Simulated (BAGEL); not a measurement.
# SiSe (SMILES [Si][Se]) at HF/aug-cc-pVTZ (density fitting with cc-pvqz-jkfit)

What is the vertical electron affinity of SiSe at HF/aug-cc-pVTZ (density fitting with cc-pvqz-jkfit)? 

The results are computed with BAGEL 1.2.2.

7 further runs of the same task are left out: 3 that didn't finish, 4 set aside as unsound or not needed.

## 1. The system as given

The species is SiSe (2 atoms), meant as a singlet with charge 0. As SMILES, `[Si][Se]`. The shape is that of a PBE0-D4/def2-TZVP optimisation.

Bond lengths: Si1–Se2 2.062 Å.

## 2. The energy at HF/aug-cc-pVTZ (density fitting with cc-pvqz-jkfit)

Input file input.json:

```json
{ "bagel" : [

{
  "title" : "molecule",
  "basis" : "aug-cc-pvtz.json",
  "df_basis" : "cc-pvqz-jkfit",
  "angstrom" : true,
  "geometry" : [
    { "atom" : "Si", "xyz" : [       0.000000,       0.000000,       0.031440 ] },
    { "atom" : "Se", "xyz" : [       0.000000,       0.000000,       2.093090 ] }
  ]
},

{
  "title" : "hf"
},

{
  "title" : "print",
  "file" : "orbitals.molden",
  "orbitals" : true
}

]}
```

The basis set aug-cc-pVTZ is read from a file made from the Basis Set Exchange's data (not shown).

Started as:

```
BAGEL_NUM_THREADS=1 BAGEL input.json > input.out
```

The log of the run:

```text
* using 1 threads per process

  ===============================================================
  ===============================================================

  *** Geometry ***

  { "atom" : "Si", "xyz" : [      0.000000,      0.000000,      0.059413 ] },
  { "atom" : "Se", "xyz" : [      0.000000,      0.000000,      3.955367 ] },

  Number of auxiliary basis functions:      366

  Since a DF basis is specified, we compute 2- and 3-index integrals:
    o Being stored without compression. Storage requirement is 0.035 GB

  Number of basis functions:      109
  Number of electrons      :       48

    * METHOD: MOLECULE                             0.17

  *** RHF ***

  === Nuclear Repulsion ===
   122.1780381146

      * DIIS with orbital gradients will be used.

  === RHF iteration (aug-cc-pvtz.json) ===
      0      -2688.77255992          0.01010341           0.06
      1      -2688.80913628          0.00839415           0.06
      2      -2688.84664075          0.00095512           0.06
      3      -2688.84750302          0.00029789           0.06
      4      -2688.84760502          0.00007554           0.06
      5      -2688.84761369          0.00003389           0.06
      6      -2688.84761563          0.00001071           0.06
      7      -2688.84761581          0.00000222           0.06
      8      -2688.84761581          0.00000106           0.06
      9      -2688.84761581          0.00000025           0.06
     10      -2688.84761581          0.00000006           0.06
     11      -2688.84761581          0.00000002           0.06
     12      -2688.84761581          0.00000001           0.06
    * SCF iteration converged.

    * Permanent dipole moment:
           (   -0.000000,    -0.000000,     0.795281) a.u.

    * METHOD: HF                                   0.98

    * METHOD: PRINT                                0.02

  ===============================================================
```

It took 1.4 s on 1 thread of Arm Neoverse V2, shared host.

## 3. The doublet anion at the same level

Input file calc.json:

```json
{ "bagel" : [

{
  "title" : "molecule",
  "basis" : "aug-cc-pvtz.json",
  "df_basis" : "cc-pvqz-jkfit",
  "angstrom" : true,
  "geometry" : [
    { "atom" : "Si", "xyz" : [       0.000000,       0.000000,       0.031440 ] },
    { "atom" : "Se", "xyz" : [       0.000000,       0.000000,       2.093090 ] }
  ]
},

{ "title" : "uhf", "charge" : -1, "nopen" : 1 },

{ "title" : "print", "file" : "orbitals.molden", "orbitals" : true }

]}
```

The basis set aug-cc-pVTZ is read from a file made from the Basis Set Exchange's data (not shown).

Started as:

```
BAGEL_NUM_THREADS=1 BAGEL calc.json > calc.out
```

The log of the run:

```text
* using 1 threads per process

  ===============================================================
  ===============================================================

  *** Geometry ***

  { "atom" : "Si", "xyz" : [      0.000000,      0.000000,      0.059413 ] },
  { "atom" : "Se", "xyz" : [      0.000000,      0.000000,      3.955367 ] },

  Number of auxiliary basis functions:      366

  Since a DF basis is specified, we compute 2- and 3-index integrals:
    o Being stored without compression. Storage requirement is 0.035 GB

  Number of basis functions:      109
  Number of electrons      :       48

    * METHOD: MOLECULE                             0.17

  *** Open-shell HF ***

  === Nuclear Repulsion ===
   122.1780381146

      * DIIS with orbital gradients will be used.

  === UHF iteration (aug-cc-pvtz.json) ===
      0      -2688.76342997          0.02055496           0.11
      1      -2688.83088890          0.01274306           0.11
      2      -2688.84914860          0.00689247           0.11
      3      -2688.85764502          0.00095155           0.12
      4      -2688.85808191          0.00042933           0.12
      5      -2688.85821599          0.00012852           0.12
      6      -2688.85823840          0.00005985           0.14
      7      -2688.85824536          0.00003132           0.14
      8      -2688.85824831          0.00001686           0.13
      9      -2688.85824990          0.00000605           0.13
     10      -2688.85825035          0.00000185           0.13
     11      -2688.85825050          0.00000085           0.12
     12      -2688.85825062          0.00000051           0.11
     13      -2688.85825070          0.00000041           0.13
     14      -2688.85825076          0.00000032           0.14
     15      -2688.85825082          0.00000024           0.13
     16      -2688.85825083          0.00000019           0.14
     17      -2688.85825084          0.00000014           0.14
     18      -2688.85825084          0.00000007           0.14
     19      -2688.85825084          0.00000004           0.14
     20      -2688.85825084          0.00000002           0.14
     21      -2688.85825084          0.00000002           0.14
     22      -2688.85825084          0.00000001           0.14
     23      -2688.85825084          0.00000000           0.14
    * SCF iteration converged.

    * S^2 (UHF) is 0.7746

    * Permanent dipole moment:
           (    0.000000,    -0.000000,    -0.887813) a.u.

    * METHOD: UHF                                  3.31

    * METHOD: PRINT                                0.02

  ===============================================================
```

It took 3.9 s on 1 thread of Arm Neoverse V2, shared host.

## 4. Summary of results

At HF/aug-cc-pVTZ (density fitting with cc-pvqz-jkfit):

```
                                         quantity           value
                       singlet SiSe: total energy  -2688.84762 Eh
                      singlet SiSe: dipole moment          2.02 D
                        singlet SiSe: HOMO energy        -9.97 eV
                        singlet SiSe: LUMO energy         0.28 eV
                      singlet SiSe: HOMO–LUMO gap        10.25 eV
                      doublet anion: total energy  -2688.85825 Eh
                              doublet anion: ⟨S²⟩           0.775
vertical electron affinity (to the doublet anion)        0.289 eV
```

At fixed nuclei the extra electron is bound by 0.29 eV (27.9 kJ/mol).
